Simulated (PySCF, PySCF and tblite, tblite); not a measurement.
# C6H11NSi: a path driven as ring inversion, and NMR exchange, part 4 of 4

PySCF and tblite. Atoms count from 0.

## 22. Single-point energy, minimum 2: PBE0/6-31G*

What the job is given:

```
{"job": {"kind": "sp", "xc": "PBE0", "basis": "6-31G*", "pop": false}, "charge": 0, "multiplicity": 1}
N      2.070776     0.557503    -2.209999
C      1.725826     0.619095    -1.119304
C      1.272828     0.704250     0.233017
C      0.999168    -0.689214     0.817509
C      0.048963    -1.533578    -0.039660
C     -1.080800    -0.751788    -0.719502
C     -1.659964     0.356317     0.162081
Si    -0.356164     1.725313     0.361969
H      2.067267     1.187811     0.809885
H      1.939228    -1.235735     0.935141
H      0.576961    -0.554680     1.816971
H     -0.380407    -2.308329     0.600909
H      0.623351    -2.038308    -0.819941
H     -1.866816    -1.458378    -0.998014
H     -0.706552    -0.309513    -1.645867
H     -2.567572     0.745844    -0.299387
H     -1.957858    -0.062614     1.124714
H     -0.391713     2.340448     1.693310
H     -0.412406     2.726686    -0.702524
```

The log of the run:

```text
coarse grid: 16024 points
cycle   1  E = -579.0029745724  dE =  9.286e-01  |g| = 5.238e-01  |ddm| = 4.003e+00
cycle   2  E = -578.8857055281  dE =  1.173e-01  |g| = 8.948e-01  |ddm| = 1.432e+00
cycle   3  E = -579.0681913838  dE = -1.825e-01  |g| = 1.883e-01  |ddm| = 9.253e-01
cycle   4  E = -579.0761017555  dE = -7.910e-03  |g| = 4.800e-02  |ddm| = 1.972e-01
cycle   5  E = -579.0766320823  dE = -5.303e-04  |g| = 9.222e-03  |ddm| = 5.696e-02
cycle   6  E = -579.0766541159  dE = -2.203e-05  |g| = 2.133e-03  |ddm| = 1.333e-02
cycle   7  E = -579.0766553612  dE = -1.245e-06  |g| = 3.658e-04  |ddm| = 3.180e-03
final grid: 149264 points
cycle   8  E = -579.0012898853  dE = -4.846e-05  |g| = 8.262e-03  |ddm| = 3.013e-02
cycle   9  E = -579.0012833051  dE =  6.580e-06  |g| = 9.780e-03  |ddm| = 1.865e-02
cycle  10  E = -579.0013083851  dE = -2.508e-05  |g| = 8.850e-04  |ddm| = 1.027e-02
cycle  11  E = -579.0013085206  dE = -1.355e-07  |g| = 5.135e-04  |ddm| = 1.349e-03
cycle  12  E = -579.0013085758  dE = -5.524e-08  |g| = 1.239e-04  |ddm| = 4.850e-04
cycle  13  E = -579.0013085792  dE = -3.403e-09  |g| = 3.030e-05  |ddm| = 1.326e-04
cycle  14  E = -579.0013085794  dE = -2.544e-10  |g| = 5.427e-06  |ddm| = 4.484e-05
converged SCF energy = -579.0013085794
```

Wall time 7 s (1 thread of Intel Xeon 6975P-C, shared host); peak memory 0.59 GiB.

Key values: HOMO -7.92 eV, LUMO 0.71 eV; dipole 4.04 D.

**Single-point energy, minimum 3: PBE0/6-31G***

What the job is given:

```
{"job": {"kind": "sp", "xc": "PBE0", "basis": "6-31G*", "pop": false}, "charge": 0, "multiplicity": 1}
N      1.786612     1.086291    -2.278081
C      1.560347     0.928963    -1.166176
C      1.262850     0.722152     0.218678
C      1.249623    -0.785126     0.540758
C     -0.136142    -1.434997     0.459543
C     -0.982084    -0.896530    -0.693848
C     -1.656965     0.424701    -0.312507
Si    -0.426015     1.565368     0.581879
H      2.060523     1.210004     0.785957
H      1.924196    -1.296259    -0.152855
H      1.646675    -0.933071     1.547289
H     -0.677764    -1.266658     1.394265
H     -0.000898    -2.513498     0.350932
H     -1.746085    -1.629850    -0.963158
H     -0.347419    -0.749842    -1.570040
H     -2.054360     0.901656    -1.208966
H     -2.513248     0.216769     0.331379
H     -0.608613     1.572126     2.039149
H     -0.410956     2.932607     0.061062
```

The log of the run:

```text
coarse grid: 16024 points
cycle   1  E = -579.0009978144  dE =  9.335e-01  |g| = 5.248e-01  |ddm| = 3.999e+00
cycle   2  E = -578.8812642374  dE =  1.197e-01  |g| = 9.012e-01  |ddm| = 1.429e+00
cycle   3  E = -579.0663464437  dE = -1.851e-01  |g| = 1.874e-01  |ddm| = 9.252e-01
cycle   4  E = -579.0742100315  dE = -7.864e-03  |g| = 4.752e-02  |ddm| = 1.960e-01
cycle   5  E = -579.0747322136  dE = -5.222e-04  |g| = 9.139e-03  |ddm| = 5.714e-02
cycle   6  E = -579.0747541278  dE = -2.191e-05  |g| = 1.869e-03  |ddm| = 1.281e-02
cycle   7  E = -579.0747551039  dE = -9.761e-07  |g| = 3.402e-04  |ddm| = 2.859e-03
final grid: 149264 points
cycle   8  E = -578.9991544011  dE = -4.285e-05  |g| = 8.465e-03  |ddm| = 3.221e-02
cycle   9  E = -578.9991472272  dE =  7.174e-06  |g| = 1.007e-02  |ddm| = 1.917e-02
cycle  10  E = -578.9991738717  dE = -2.664e-05  |g| = 9.141e-04  |ddm| = 1.062e-02
cycle  11  E = -578.9991740177  dE = -1.460e-07  |g| = 5.222e-04  |ddm| = 1.368e-03
cycle  12  E = -578.9991740752  dE = -5.741e-08  |g| = 1.141e-04  |ddm| = 4.762e-04
cycle  13  E = -578.9991740781  dE = -2.967e-09  |g| = 2.659e-05  |ddm| = 1.256e-04
cycle  14  E = -578.9991740783  dE = -2.012e-10  |g| = 4.393e-06  |ddm| = 4.065e-05
converged SCF energy = -578.9991740783
```

Wall time 7 s (1 thread of Intel Xeon 6975P-C, shared host); peak memory 0.59 GiB.

In short: HOMO -7.94 eV, LUMO 0.71 eV; dipole 3.90 D.

## 23. Single-point energy, saddle of leg 4: PBE0/6-31G*

What the job is given:

```
{"job": {"kind": "sp", "xc": "PBE0", "basis": "6-31G*", "pop": false}, "charge": 0, "multiplicity": 1}
N      2.524225     1.569522    -1.773452
C      1.981842     1.201317    -0.834376
C      1.275094     0.716942     0.311972
C      1.246071    -0.827202     0.276441
C     -0.130643    -1.448198     0.499340
C     -1.132562    -1.022575    -0.573135
C     -1.747622     0.341502    -0.259036
Si    -0.450318     1.583939     0.366455
H      1.832898     1.054448     1.190510
H      1.615754    -1.164908    -0.696666
H      1.935624    -1.213867     1.030903
H     -0.512882    -1.171761     1.485368
H     -0.013135    -2.534543     0.481723
H     -1.927291    -1.768548    -0.653020
H     -0.623487    -0.984707    -1.539114
H     -2.258404     0.723340    -1.143206
H     -2.515585     0.215593     0.506062
H     -0.699468     1.932283     1.773206
H     -0.400111     2.797423    -0.449974
```

The log of the run:

```text
coarse grid: 16024 points
cycle   1  E = -578.9969893924  dE =  9.207e-01  |g| = 5.298e-01  |ddm| = 4.002e+00
cycle   2  E = -578.8701798816  dE =  1.268e-01  |g| = 9.235e-01  |ddm| = 1.446e+00
cycle   3  E = -579.0635505315  dE = -1.934e-01  |g| = 1.865e-01  |ddm| = 9.424e-01
cycle   4  E = -579.0714051891  dE = -7.855e-03  |g| = 4.624e-02  |ddm| = 1.910e-01
cycle   5  E = -579.0719003105  dE = -4.951e-04  |g| = 1.024e-02  |ddm| = 5.826e-02
cycle   6  E = -579.0719286350  dE = -2.832e-05  |g| = 1.685e-03  |ddm| = 1.399e-02
cycle   7  E = -579.0719294428  dE = -8.078e-07  |g| = 3.089e-04  |ddm| = 2.662e-03
final grid: 149264 points
cycle   8  E = -578.9970545919  dE = -4.487e-05  |g| = 8.516e-03  |ddm| = 3.034e-02
cycle   9  E = -578.9970477285  dE =  6.863e-06  |g| = 1.004e-02  |ddm| = 1.875e-02
cycle  10  E = -578.9970742575  dE = -2.653e-05  |g| = 1.094e-03  |ddm| = 1.032e-02
cycle  11  E = -578.9970744691  dE = -2.116e-07  |g| = 6.061e-04  |ddm| = 1.570e-03
cycle  12  E = -578.9970745478  dE = -7.863e-08  |g| = 1.013e-04  |ddm| = 5.240e-04
cycle  13  E = -578.9970745502  dE = -2.430e-09  |g| = 2.363e-05  |ddm| = 1.204e-04
cycle  14  E = -578.9970745504  dE = -1.610e-10  |g| = 4.179e-06  |ddm| = 3.806e-05
converged SCF energy = -578.9970745504
```

It took 7.7 s on 1 thread of Intel Xeon 6975P-C, shared host; peak memory 0.59 GiB.

Key values: HOMO -7.92 eV, LUMO 0.85 eV; dipole 4.42 D.

## 24. Second level: PBE0/6-31G* + D3(BJ)

What the job is given:

```
{"job": {"smiles": "N#CC1CCCC[SiH2]1", "charge": 0, "mult": 1, "motion": "ring", "what": "6-membered ring", "atoms": [2, 3, 4, 5, 6, 7], "ring": [2, 3, 4, 5, 6, 7], "study": "path", "level": {"kind": "nmr", "xc": "PBE0", "basis": "6-31G*", "wide": true}, "fields": [80, 500, 800], "first": 3, "seed": 479, "kind": "pathvar"}, "charge": 0, "multiplicity": 1}
N      2.259982     0.937768    -2.044490
C      1.860397     0.815079    -0.978089
C      1.328366     0.660187     0.340473
C      1.076179    -0.823619     0.644786
C      0.028116    -1.444427    -0.277171
C     -1.385860    -0.921927    -0.030130
C     -1.550324     0.543235    -0.438371
Si    -0.315222     1.646873     0.484643
H      2.071509     1.054454     1.040606
H      2.013634    -1.378313     0.539192
H      0.749897    -0.918922     1.683887
H      0.033148    -2.526998    -0.125974
H      0.308921    -1.255087    -1.316495
H     -1.631688    -1.037884     1.028881
H     -2.090625    -1.535752    -0.597813
H     -1.386680     0.629128    -1.514923
H     -2.577807     0.857790    -0.252485
H     -0.630741     1.733079     1.916583
H     -0.171008     2.974586    -0.110572
```

The log of the run:

```text
stationary points (kcal/mol above the start)
  n  kind          group   xTB      DFT    lowest mode
  0  minimum      C1       0.00     0.00      75.1
  1  saddle       C1       4.70     6.58    -107.3
  2  intermediate C1       3.81     5.36      57.5
  3  saddle       C1       4.67     5.58     -74.5
  4  intermediate C1       3.29     3.64      79.4
  5  intermediate C1       3.40     5.02      80.9
  6  saddle       C1       4.43     6.77     -54.6
  7  minimum      C1       0.09     0.57      76.9

GFN2-xTB energies: T/K, barrier G, reaction G (kcal/mol), k forward, k back (1/s)
 150.00     4.78     0.05   1.74e+05   2.06e+05
 200.00     4.85     0.04   9.91e+06   1.08e+07
 250.00     4.93     0.02   1.13e+08   1.17e+08
 298.15     5.02    -0.00   5.48e+08   5.47e+08
 350.00     5.13    -0.02   1.85e+09   1.79e+09
 400.00     5.25    -0.04   4.44e+09   4.21e+09
 500.00     5.51    -0.09   1.52e+10    1.4e+10

BP86/pcSseg-1 + D3(BJ) energies: T/K, barrier G, reaction G (kcal/mol), k forward, k back (1/s)
 150.00     6.99     0.67        166   1.59e+03
 200.00     7.07     0.66   5.95e+04   3.12e+05
 250.00     7.16     0.64   2.02e+06   7.34e+06
 298.15     7.26     0.62   1.95e+07   5.59e+07
 350.00     7.39     0.60   1.11e+08   2.65e+08
 400.00     7.52     0.58   3.89e+08   8.08e+08
 500.00     7.82     0.54   2.22e+09   3.82e+09

PBE0/6-31G* + D3(BJ) energies: T/K, barrier G, reaction G (kcal/mol), k forward, k back (1/s)
 150.00     6.84     0.54        256   1.56e+03
 200.00     6.91     0.52   8.04e+04   3.01e+05
 250.00     7.01     0.51   2.52e+06   6.99e+06
 298.15     7.11     0.49   2.32e+07    5.3e+07
 350.00     7.24     0.47   1.28e+08   2.51e+08
 400.00     7.37     0.45   4.35e+08   7.63e+08
 500.00     7.67     0.40   2.41e+09   3.62e+09
```

Wall time 5.2 min (1 thread of Intel Xeon 6975P-C, shared host); peak memory 0.77 GiB. This counts the runs that the step sums up.

Barriers by level (kcal/mol; entropies in cal/(mol K)). Zero-point and thermal terms come from xTB in every row. ΔG‡ leaves symmetry out; the rate counts one path and all 3 saddles; effective ΔG‡, where given, is the barrier that would give that rate by Eyring's equation alone:

```tsv
level	ΔE‡	with zero-point	ΔH‡	ΔS‡	ΔG‡ (298 K)	ΔE of reaction	k at 298 K (1/s)	effective ΔG‡
GFN2-xTB	4.67	4.67	4.26	-2.6	5.02	0.09	5.5e+08	5.53
BP86/pcSseg-1 + D3(BJ)	6.92	6.90	6.46	-2.7	7.26	0.71	2e+07	7.51
PBE0/6-31G* + D3(BJ)	6.77	6.74	6.31	-2.7	7.11	0.58	2.3e+07	7.40
```

## 25. Results

The summary covers parts 1 to 4.

| quantity | value |
| --- | --- |
| barrier (BP86/pcSseg-1 + D3(BJ)) | ΔE‡ 6.9, ΔG‡(298 K) 7.3 kcal/mol |
| barrier (GFN2-xTB) | ΔE‡ 4.7 kcal/mol |
| rate at 298 K | 2e+07 s⁻¹ |
| end of the path | 0.7 kcal/mol from the start |

What this shows: DFT puts the top 6.9 kcal/mol above the start (xTB: 4.7); the rate from the DFT barrier is 2e+07 s⁻¹ at 298 K. An error of 1.4 kcal/mol changes that rate tenfold. Low legs of the path were not refined. PBE0/6-31G* + D3(BJ) moves the barrier from 6.9 to 6.8 kcal/mol.
